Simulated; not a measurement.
Debugging a single point from an input written key by key of C3H5GeN, SMILES C=[CH][GeH2][C]#N (unnamed code's Python interface).

Input file `c3h5gen.yaml`:
```yaml
crystal:
  periodic: [false, false, false]
  atoms:
    - { symbol: C, position_ang: [-1.5793, -0.721, 0.1673] }
    - { symbol: C, position_ang: [-0.9597, 0.3285, -0.3711] }
    - { symbol: Ge, position_ang: [0.8286, 0.7945, 0.162] }
    - { symbol: C, position_ang: [1.9983, -0.6444, -0.2237] }
    - { symbol: "N", position_ang: [2.7123, -1.5238, -0.4594] }
    - { symbol: H, position_ang: [-1.0866, -1.3333, 0.916] }
    - { symbol: H, position_ang: [-2.5884, -0.9735, -0.1412] }
    - { symbol: H, position_ang: [-1.4643, 0.9323, -1.1182] }
    - { symbol: H, position_ang: [1.2864, 2.0544, -0.6159] }
basis:
  gaussian: { orbitals: def2-SVP }
correlation:
  method: mp2
output:
  forces: true
```

Script `c3h5gen_deck.py`:
```python
import dft as az
import numpy as np


def main() -> None:
    session = az.Session.from_deck('c3h5gen.yaml')
    r = session.plan(threads=1).execute().report

    print(f'E = {r["free_energy_ev"]:.6f} eV = {r["free_energy_ev"] / 27.211386246:.7f} Ha')
    print('converged:', r['converged'], ' doubts:', r['published_state_doubts'] or 'none')
    symbols = ['C', 'C', 'Ge', 'C', 'N', 'H', 'H', 'H', 'H']
    parts = r['correlation']
    for name in ('random_phase', 'coupled_cluster', 'perturbative'):
        if name in parts:
            print(f'{name:16s} {parts[name]["energy"]["hartree"]:12.7f} Ha')
    if 'second_order' in parts:
        pair = parts['second_order']
        print(f'MP2 same spin {pair["same_spin"]["hartree"]:.7f} Ha, opposite spin {pair["opposite_spin"]["hartree"]:.7f} Ha')

    print('forces (eV/A)')
    for symbol, f in zip(symbols, r['forces_ev_ang']):
        print(f'  {symbol:2s} {f[0]:9.4f} {f[1]:9.4f} {f[2]:9.4f}')
    charges = r['charge_distribution']
    dipole = np.array(charges['dipole_moment_e_ang']) * 4.803205
    print('dipole (D): {:.3f} {:.3f} {:.3f}, length {:.3f}'.format(*dipole, np.linalg.norm(dipole)))
    print('atom  Mulliken   Lowdin')
    for symbol, m, l in zip(symbols, charges['mulliken_charges_e'], charges['lowdin_charges_e']):
        print(f'{symbol:4s} {m:9.3f} {l:8.3f}')


if __name__ == '__main__':
    main()
```

Running `python c3h5gen_deck.py` prints:
```text
E = -61117.914251 eV = -2246.0419215 Ha
converged: True  doubts: none
MP2 same spin -0.2021722 Ha, opposite spin -0.5480851 Ha
forces (eV/A)
  C    -0.3251   -0.2651    0.0716
  C     0.5584    0.2932    0.0231
  Ge   -0.1963    0.9871   -0.3104
  C    -1.4225    1.8754    0.4254
  N     1.8103   -2.2611   -0.5325
  H    -0.0491   -0.2933    0.2173
  H    -0.2839   -0.2756    0.0337
  H    -0.1750    0.2741   -0.2001
  H     0.0833   -0.3347    0.2718
dipole (D): -3.014 2.058 0.583, length 3.696
atom  Mulliken   Lowdin
C       -0.021    0.051
C       -0.272   -0.108
Ge       0.451    0.233
C       -0.239   -0.288
N       -0.048    0.113
H        0.061    0.013
H        0.062    0.009
H        0.066    0.022
H       -0.062   -0.047
```

No error stopped it. What is wrong with the input all the same?

The fault: an atom is missing. The correction:

```diff
--- before
+++ after
@@ -10,3 +10,3 @@
     print('converged:', r['converged'], ' doubts:', r['published_state_doubts'] or 'none')
-    symbols = ['C', 'C', 'Ge', 'C', 'N', 'H', 'H', 'H', 'H']
+    symbols = ['C', 'C', 'Ge', 'C', 'N', 'H', 'H', 'H', 'H', 'H']
     parts = r['correlation']
--- c3h5gen.yaml
+++ c3h5gen.yaml
@@ -12,0 +13 @@
+    - { symbol: H, position_ang: [0.8528, 1.0864, 1.684] }
```

After the fix:

```console
$ python c3h5gen_deck.py
E = -61135.103359 eV = -2246.6736096 Ha
converged: True  doubts: none
MP2 same spin -0.2031699 Ha, opposite spin -0.5687666 Ha
forces (eV/A)
  C    -0.2592   -0.1532    0.0180
  C     0.4943    0.2908   -0.1162
  Ge   -0.3520    1.3320    0.3398
  C    -1.2404    1.6881    0.4923
  N     1.6782   -2.1135   -0.5642
  H    -0.0419   -0.3162    0.2112
  H    -0.2991   -0.2619    0.0706
  H    -0.1836    0.1717   -0.2497
  H     0.0323   -0.4468    0.2329
  H     0.1714   -0.1909   -0.4345
dipole (D): -2.812 2.050 0.546, length 3.523
atom  Mulliken   Lowdin
C       -0.025    0.049
C       -0.287   -0.099
Ge       0.571    0.251
C       -0.250   -0.267
N       -0.048    0.116
H        0.059    0.014
H        0.060    0.008
H        0.062    0.019
H       -0.074   -0.046
H       -0.068   -0.045
```

Caveats:
- Total energies depend on the basis set; only differences at equal settings carry meaning.
- The geometry is a force-field or estimated start, not a minimum of this method, and the basis set is short of its limit.
- The Löwdin charges here are taken after orthogonalising the functions within each atom; they differ from plain Löwdin charges, and their signs can be unphysical.
- It ran for 7.9 s on 1 thread of Arm Neoverse V1, on a shared host, peak memory 0.32 GiB.
